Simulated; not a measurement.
# Na5CuSF2 (element-swapped structure): how the settings move a single-point run

How sensitive is a single-point run of Na5CuSF2 (element-swapped structure) to its settings? A reference run comes first, then four runs with altered input.

Computed with an electronic-structure code (reference: DFT r2SCAN, plane waves, PAW, scalar-relativistic, no spin polarisation, unless a step's input says otherwise).

## (1) The structure to begin with

The structure is tetragonal, space group P4/mmm (No. 123). Conventional cell: a = 4.613 Å, b = 4.613 Å, c = 8.306 Å, α = 90.00°, β = 90.00°, γ = 90.00°. F (site symmetry 4mm) is surrounded by 1 Cu at 1.83 Å and 5 Na at 2.33 Å. Na (site symmetry 2mm) is surrounded by 2 F at 2.33 Å and 2 Na at 3.04 Å and 2 S at 3.04 Å. Cu (site symmetry 4/mmm) has 2 F at 1.83 Å as nearest neighbours. Na (site symmetry 4/mmm) has 2 F at 2.33 Å and 8 Na at 3.04 Å and 4 S at 3.26 Å as nearest neighbours. S (site symmetry 4/mmm) has 12 Na at 3.04 to 3.26 Å as nearest neighbours.

Structure file:

```
CELL_PARAMETERS angstrom
4.61332 0.00000 0.00000
0.00000 4.61332 0.00000
0.00000 0.00000 8.30589
ATOMIC_POSITIONS crystal
F 0.00000 0.00000 0.21980
F 0.00000 0.00000 0.78020
Na 0.50000 0.00000 0.26220
Na 0.00000 0.50000 0.26220
Na 0.50000 0.00000 0.73780
Na 0.00000 0.50000 0.73780
Cu 0.00000 0.00000 0.00000
Na 0.00000 0.00000 0.50000
S 0.50000 0.50000 0.50000
```

## (2) The reference run

Input file input.yaml:

```yaml
crystal:
  lattice:
    - [4.613315, 0.0, 0.0]
    - [0.0, 4.613315, 0.0]
    - [0.0, 0.0, 8.305894]
  atoms:
    - { symbol: F, position: [0.0, 0.0, 0.2198] }
    - { symbol: F, position: [0.0, 0.0, 0.7802] }
    - { symbol: Na, position: [0.5, 0.0, 0.2622] }
    - { symbol: Na, position: [0.0, 0.5, 0.2622] }
    - { symbol: Na, position: [0.5, 0.0, 0.7378] }
    - { symbol: Na, position: [0.0, 0.5, 0.7378] }
    - { symbol: Cu, position: [0.0, 0.0, 0.0] }
    - { symbol: Na, position: [0.0, 0.0, 0.5] }
    - { symbol: S, position: [0.5, 0.5, 0.5] }
  symmetry: { tolerance: 0.0003 }
kpoints:
  mp_grid: { grid: [4, 4, 2], shift: [0, 0, 0] }
magnetization:
  spin_polarized: false
scf:
  occupations: { method: cold, width: 0.1665 }
hamiltonian:
  pseudopotentials: { kind: paw }
  xc: r2scan
basis:
  ecutwfc: 500
output:
  forces: true
  stress: true
  eigenvalues: true
  write_density: true
  write_potential: true
  elf: true
  volumetric_format: npy
```

Launch:

```console
$ dft run input.yaml --threads 1 --pin off --max-ram 2560MiB --backend cpu --events-out ev --progress --plain --runs-dir out
```

What it wrote, cut to the lines that bear on the results:

```text
Warning: RAYON_NUM_THREADS=1 ignored (pool sized by the plan → 1); use --threads N
[...]
Pseudopotentials: kind: paw
Pseudopotential: F, paw, valence charge 7, recommended cutoff 500 eV (meta_gga), F.paw
Pseudopotential: Na, paw, valence charge 9, recommended cutoff 500 eV (meta_gga), Na.paw
Pseudopotential: Cu, paw, valence charge 19, recommended cutoff 500 eV (meta_gga), Cu.paw
Pseudopotential: S, paw, valence charge 6, recommended cutoff 500 eV (meta_gga), S.paw
Functional definition: r2SCAN
[...]
Crystal: 9 atoms, lattice volume = 176.772 Å³
Basis set: ecut = 500 eV, 4507 PW (Γ), exchange–correlation on 144×144×256 points (64 copies of the dense FFT grid, shifted against one another)
Bands: 51, of which v1, the nominal top of the filled ones, is band 42 counted from 1 (41 counted from 0)
Symmetry: 16 space group operations
Space group: P4/mmm (ITA 123), of the structure as read, at distance tolerance 1.7e-3 Å
k-points: 12 of 32
[...]
SCF iter   1: F=—  HF=-16604.775967 eV  |F-HF|=—  |Δ(HF+E_count)|=         —  Δρ=1.83e-2  dr2=4.40e-1  dr2_τ=6.72e-2  ethr=1.77e-3  ⟨swp⟩=6.8  Hψ=2270  notcnv=0
[...]
SCF iter  10: F=-16604.828039 eV  HF=-16604.828039 eV  |F-HF|=2.07e-9  |Δ(HF+E_count)|=   1.94e-8  S|Δr|=    0.00e0  Δρ=2.14e-6  dr2=6.03e-9  dr2_τ=1.55e-10  ethr=1.19e-10  ⟨swp⟩=13.3  Hψ=4092  notcnv=0
[...]
SCF converged after 10 iterations
Stability not checked: this state was not tested for a lower state beside it, because cold or Methfessel-Paxton smearing, or corrected tetrahedra, fill the levels in a way that the test cannot read (fill_not_monotonic; see scf.lower_state_search)
Free energy (F): -16604.828039 eV
[...]
E sigma→0 (E₀):  -16604.824293 eV
Entropy (-TS):   -0.011237 eV (-1.249 meV/atom)
Fermi energy:    5.958289 eV
[...]
--- Forces (eV/Å), atoms counted from 1 ---
  atom   1  F     -0.00000000     0.00000000     2.40315370
  atom   2  F      0.00000000     0.00000000    -2.40315370
  atom   3  Na    -0.00000000    -0.00000000    -0.63766673
  atom   4  Na     0.00000000     0.00000000    -0.63766673
  atom   5  Na     0.00000000    -0.00000000     0.63766673
  atom   6  Na     0.00000000     0.00000000     0.63766673
  atom   7  Cu     0.00000000     0.00000000     0.00000000
  atom   8  Na     0.00000000     0.00000000     0.00000000
[...]
--- Stress (GPa, compression-positive) ---
       -0.124921      -0.000000      -0.000000
       -0.000000      -0.124921      -0.000000
       -0.000000      -0.000000       5.159540
  P = ⅓ Tr σ = 1.6366 GPa (16.366 kbar)
--- Band table (eV; the first three rows and the last of 12) ---
[...]
```

Wall time 20 s (1 thread of Intel Xeon Platinum 8259CL at 2.50GHz (Skylake/Cascade Lake), shared host); peak memory 0.88 GiB.

## (3) Variant: scf.algorithm direct_min, xc pbesol

input.yaml: that of step 2 with these lines changed.

```diff
@@ -22,5 +22,6 @@
   occupations: { method: cold, width: 0.1665 }
+  algorithm: direct_min
 hamiltonian:
   pseudopotentials: { kind: paw }
-  xc: r2scan
+  xc: pbesol
 basis:
```

Launch:

```console
$ dft run input.yaml --threads 1 --pin off --max-ram 2560MiB --backend cpu --events-out ev --progress --plain --runs-dir out
```

What it wrote, cut to the lines that bear on the results:

```text
Warning: RAYON_NUM_THREADS=1 ignored (pool sized by the plan → 1); use --threads N
[...]
[... 1 set-up line as earlier in the session ...]
Pseudopotential: F, paw, valence charge 7, recommended cutoff 420 eV (normal), F.paw
Pseudopotential: Na, paw, valence charge 9, recommended cutoff 420 eV (normal), Na.paw
Pseudopotential: Cu, paw, valence charge 19, recommended cutoff 420 eV (normal), Cu.paw
Pseudopotential: S, paw, valence charge 6, recommended cutoff 420 eV (normal), S.paw
Functional definition: PBEsol
[...]
Crystal: 9 atoms, lattice volume = 176.772 Å³
Basis set: ecut = 500 eV, 4507 PW (Γ), exchange–correlation on 72×72×128 points (8 copies of the dense FFT grid, shifted against one another)
Bands: 51, of which v1, the nominal top of the filled ones, is band 42 counted from 1 (41 counted from 0)
[... 2 set-up lines as earlier in the session ...]
[...]
Free energy (F): -16457.917379 eV
[...]
E sigma→0 (E₀):  -16457.915661 eV
Entropy (-TS):   -0.005156 eV (-0.573 meV/atom)
Fermi energy:    5.660124 eV
[...]
--- Forces (eV/Å), atoms counted from 1 ---
  atom   1  F     -0.00000000     0.00000000     2.00680650
  atom   2  F      0.00000000     0.00000000    -2.00680650
  atom   3  Na     0.00000000     0.00000000    -0.48510429
  atom   4  Na     0.00000000    -0.00000000    -0.48510429
  atom   5  Na     0.00000000     0.00000000     0.48510429
  atom   6  Na    -0.00000000     0.00000000     0.48510429
  atom   7  Cu     0.00000000     0.00000000     0.00000000
  atom   8  Na     0.00000000     0.00000000     0.00000000
[...]
--- Stress (GPa, compression-positive) ---
        0.524126      -0.000000      -0.000000
       -0.000000       0.524126      -0.000000
       -0.000000      -0.000000       5.298374
  P = ⅓ Tr σ = 2.1155 GPa (21.155 kbar)
--- Band table (eV; the first three rows and the last of 12) ---
[...]
```

It took 42 s on 1 thread of Intel Xeon Platinum 8259CL at 2.50GHz (Skylake/Cascade Lake), shared host; peak memory 0.69 GiB.

A change of functional puts the total energy on another scale; the pressure goes from 1.6 to 2.1 GPa and the largest force goes from 2.40 to 2.01 eV/Å. Cost: 12 SCF cycles against 10, 42 s against 20 s.

## (4) Variant: symmetry.detect false, occupations.method methfessel_paxton, occupations.width 0.15, tolerance left out

input.yaml: that of step 2 with these lines changed.

```diff
@@ -15,3 +15,3 @@
     - { symbol: S, position: [0.5, 0.5, 0.5] }
-  symmetry: { tolerance: 0.0003 }
+  symmetry: { detect: false }
 kpoints:
@@ -21,3 +21,3 @@
 scf:
-  occupations: { method: cold, width: 0.1665 }
+  occupations: { method: methfessel_paxton, width: 0.15 }
 hamiltonian:
@@ -31,5 +31 @@
   eigenvalues: true
-  write_density: true
-  write_potential: true
-  elf: true
-  volumetric_format: npy
```

Launch:

```console
$ dft run input.yaml --threads 1 --pin off --max-ram 2560MiB --backend cpu --events-out ev --progress --plain --runs-dir out
```

What it wrote, cut to the lines that bear on the results:

```text
Warning: RAYON_NUM_THREADS=1 ignored (pool sized by the plan → 1); use --threads N
[...]
[... 6 set-up lines as earlier in the session ...]
[...]
Crystal: 9 atoms, lattice volume = 176.772 Å³
Basis set: ecut = 500 eV, 4507 PW (Γ), exchange–correlation on 144×144×256 points (64 copies of the dense FFT grid, shifted against one another)
Bands: 51, of which v1, the nominal top of the filled ones, is band 42 counted from 1 (41 counted from 0)
Symmetry: 1 space group operations
k-points: 20 of 32 (time reversal used)
[...]
Fermi energy:    5.945961 eV
Step filling:    the computed levels leave a gap of 0.0000 eV = 0.0 smearing widths at the electron count; against every level under it full and every level over it empty, smearing changes F+E_penalty+E_count by -5.508 meV and its σ→0 estimate by -3.830 meV
[...]
--- Forces (eV/Å), atoms counted from 1 ---
  atom   1  F     -0.00000129     0.00000105     2.38953291
  atom   2  F      0.00000004     0.00000065    -2.38953088
  atom   3  Na    -0.00000040    -0.00000079    -0.63908036
  atom   4  Na     0.00000067     0.00000046    -0.63908043
  atom   5  Na    -0.00000040    -0.00000035     0.63907909
  atom   6  Na     0.00000093     0.00000026     0.63907907
  atom   7  Cu     0.00000001     0.00000009     0.00000010
  atom   8  Na     0.00000099    -0.00000066     0.00000129
[...]
--- Stress (GPa, compression-positive) ---
       -0.135150      -0.000000       0.000000
       -0.000000      -0.135150       0.000000
        0.000000       0.000000       5.124474
  P = ⅓ Tr σ = 1.6181 GPa (16.181 kbar)
--- Band table (eV; the first three rows and the last of 20) ---
[...]
```

Wall time 36 s (1 thread of Intel Xeon Platinum 8259CL at 2.50GHz (Skylake/Cascade Lake), shared host); peak memory 0.83 GiB.

Changing the use of symmetry and smearing hardly moves the energy: +0.1 meV/atom.

## (5) Variant: dr2_threshold 1.0e-06, scf.algorithm direct_min

input.yaml: that of step 2 with these lines changed.

```diff
@@ -22,2 +22,4 @@
   occupations: { method: cold, width: 0.1665 }
+  convergence: { dr2_threshold: 1.0e-06 }
+  algorithm: direct_min
 hamiltonian:
@@ -31,5 +33 @@
   eigenvalues: true
-  write_density: true
-  write_potential: true
-  elf: true
-  volumetric_format: npy
```

Launch:

```console
$ dft run input.yaml --threads 1 --pin off --max-ram 2560MiB --backend cpu --events-out ev --progress --plain --runs-dir out
```

What it wrote, cut to the lines that bear on the results:

```text
Warning: scf.convergence.dr2_threshold = 1e-6 eV is looser than this run's default, which is 1e-7 eV or tighter. The error in the forces grows as the threshold's square root, so leave the key out unless less accurate forces are enough
Warning: output.stress: scf.convergence.dr2_threshold = 1e-6 eV is looser than the 9e-10 eV advised for a printed stress (1e-10 eV for each atom of the cell: 9). What an SCF threshold leaves in a stress goes as its square root, and in the free energy as the threshold itself, and one [...]
Warning: RAYON_NUM_THREADS=1 ignored (pool sized by the plan → 1); use --threads N
[...]
[... 6 set-up lines as earlier in the session ...]
[...]
Crystal: 9 atoms, lattice volume = 176.772 Å³
[...]
SCF converged after 11 iterations
Stability not checked: this state was not tested for a lower state beside it, because cold or Methfessel-Paxton smearing, or corrected tetrahedra, fill the levels in a way that the test cannot read (fill_not_monotonic; see scf.lower_state_search)
Free energy (F): -16604.828038 eV
[...]
E sigma→0 (E₀):  -16604.824295 eV
Entropy (-TS):   -0.011232 eV (-1.248 meV/atom)
Fermi energy:    5.958305 eV
[...]
--- Forces (eV/Å), atoms counted from 1 ---
  atom   1  F     -0.00000000     0.00000000     2.40337462
  atom   2  F     -0.00000000     0.00000000    -2.40337462
  atom   3  Na    -0.00000000     0.00000000    -0.63787205
  atom   4  Na    -0.00000000     0.00000000    -0.63787205
  atom   5  Na     0.00000000     0.00000000     0.63787205
  atom   6  Na     0.00000000     0.00000000     0.63787205
  atom   7  Cu     0.00000000     0.00000000     0.00000000
  atom   8  Na     0.00000000     0.00000000     0.00000000
[...]
--- Stress (GPa, compression-positive) ---
       -0.124738      -0.000000       0.000000
       -0.000000      -0.124738       0.000000
        0.000000       0.000000       5.159007
  P = ⅓ Tr σ = 1.6365 GPa (16.365 kbar)
--- Band table (eV; the first three rows and the last of 12) ---
[...]
```

It took 75 s on 1 thread of Intel Xeon Platinum 8259CL at 2.50GHz (Skylake/Cascade Lake), shared host; peak memory 0.93 GiB.

Same state: the changed convergence setting and solver leaves the energy within 0.5 meV/atom.

## (6) Changed: scf.algorithm direct_min, hubbard.sites [{species: Cu, l: d, u_eff: 3.0}], hubbard.double_counting fll

input.yaml: that of step 2 with these lines changed.

```diff
@@ -22,2 +22,3 @@
   occupations: { method: cold, width: 0.1665 }
+  algorithm: direct_min
 hamiltonian:
@@ -25,2 +26,3 @@
   xc: r2scan
+  hubbard: { sites: [{ species: Cu, l: d, u_eff: 3.0 }], double_counting: fll }
 basis:
@@ -31,5 +33 @@
   eigenvalues: true
-  write_density: true
-  write_potential: true
-  elf: true
-  volumetric_format: npy
```

Launch:

```console
$ dft run input.yaml --threads 1 --pin off --max-ram 2560MiB --backend cpu --events-out ev --progress --plain --runs-dir out
```

What it wrote, cut to the lines that bear on the results:

```text
Warning: RAYON_NUM_THREADS=1 ignored (pool sized by the plan → 1); use --threads N
F: projections on atomic orbitals take those of the free atom [He] 2s2 2p5, of charge +0.00 (hamiltonian.pseudopotentials.projection_atoms); the dataset's partial waves leave at most 1.6e-8 of an orbital's norm unspanned inside its sphere
Na: projections on atomic orbitals take those of the free atom [He] 2s2 2p6 3s1, of charge +0.00 (hamiltonian.pseudopotentials.projection_atoms); the dataset's partial waves leave at most 1.8e-8 of an orbital's norm unspanned inside its sphere
Cu: projections on atomic orbitals take those of the free atom [Ne] 3s2 3p6 3d10 4s1, of charge +0.00 (hamiltonian.pseudopotentials.projection_atoms); the dataset's partial waves leave at most 2.0e-6 of an orbital's norm unspanned inside its sphere
[...]
Free energy (F): -16604.530119 eV
[...]
E sigma→0 (E₀):  -16604.526427 eV
Entropy (-TS):   -0.011077 eV (-1.231 meV/atom)
Fermi energy:    5.939664 eV
[...]
--- Forces (eV/Å), atoms counted from 1 ---
  atom   1  F      0.00000000     0.00000000     2.77481618
  atom   2  F     -0.00000000     0.00000000    -2.77481618
  atom   3  Na     0.00000000     0.00000000    -0.63749852
  atom   4  Na     0.00000000     0.00000000    -0.63749852
  atom   5  Na    -0.00000000     0.00000000     0.63749852
  atom   6  Na    -0.00000000     0.00000000     0.63749852
  atom   7  Cu     0.00000000     0.00000000     0.00000000
  atom   8  Na     0.00000000     0.00000000     0.00000000
[...]
--- Stress (GPa, compression-positive) ---
       -0.271406      -0.000000      -0.000000
       -0.000000      -0.271406       0.000000
       -0.000000       0.000000       6.307696
  P = ⅓ Tr σ = 1.9216 GPa (19.216 kbar)
--- Band table (eV; the first three rows and the last of 12) ---
[...]
Occupation matrices written to <dir>
```

Run time: 1.8 min. Hardware: 1 thread of Intel Xeon Platinum 8259CL at 2.50GHz (Skylake/Cascade Lake), shared host; peak memory 0.97 GiB.

Changing the solver and Hubbard U moves the energy by +33.1 meV/atom, and the largest force goes from 2.40 to 2.77 eV/Å. The U term adds an energy of its own, so the shift says nothing about which run is better.

## (7) Side by side

```
                                                                                                       run     ending                                         energy change  pressure (GPa)  gap (eV)  force (eV/Å)  cycles     time
                                                                                                 reference  converged                                                     0             1.6      0.00          2.40      10     20 s
                                                                    1: scf.algorithm direct_min, xc pbesol  converged                                        not comparable             2.1      0.00          2.01      12     42 s
2: symmetry.detect false, occupations.method methfessel_paxton, occupations.width 0.15, tolerance left out  converged                                   +0.1 meV/atom (σ→0)             1.6      0.00          2.39       9     36 s
                                                        3: dr2_threshold 1.0e-06, scf.algorithm direct_min  converged                                          0.0 meV/atom             1.6      0.00          2.40      11     75 s
 4: scf.algorithm direct_min, hubbard.sites [{species: Cu, l: d, u_eff: 3.0}], hubbard.double_counting fll  converged  +33.1 meV/atom (U changed: no physical gain or loss)             1.9      0.00          2.77      15  1.8 min
```

Times don't compare one to one where runs were asked for different outputs or read a saved state (see the inputs); cycles may leave out searches for a lower state.

Residual by cycle in the longest SCF loop of each run; runs are numbered as in the table. The quantity is the density residual dr2, in eV.

```
cycle  reference   run 1    run 2   run 3   run 4
    1       0.44   0.132    0.451    0.44     100
    2      0.872  0.0881     1.13    0.03    86.4
    4    0.00449  1.8e-7   0.0142  4.2e-5   0.588
    5     3.8e-4  2.7e-7  0.00137  1.1e-6  0.0931
    6     1.1e-4  9.1e-8   2.7e-4  2.5e-8  7.2e-4
    7     8.3e-6  2.8e-4   4.5e-5  6.2e-4  1.3e-5
    9     2.1e-7  1.6e-5   8.4e-8  5.7e-5  7.8e-9
   10     6.0e-9  3.2e-6        -  5.6e-6  5.1e-4
   11          -  5.6e-7        -  3.7e-7  6.3e-5
   12          -  9.5e-9        -       -  7.2e-6
   14          -       -        -       -  5.1e-7
   15          -       -        -       -  4.4e-8
```

What this shows: A changed U is a change of model: its shifts are not errors of convergence.

Caveats on the reference run: its mesh is coarse for a cell with so small a gap or none; the cell is far from equilibrium (forces up to 2.4 eV/Å), so its values aren't those of the relaxed material; the structure is made up and not relaxed.
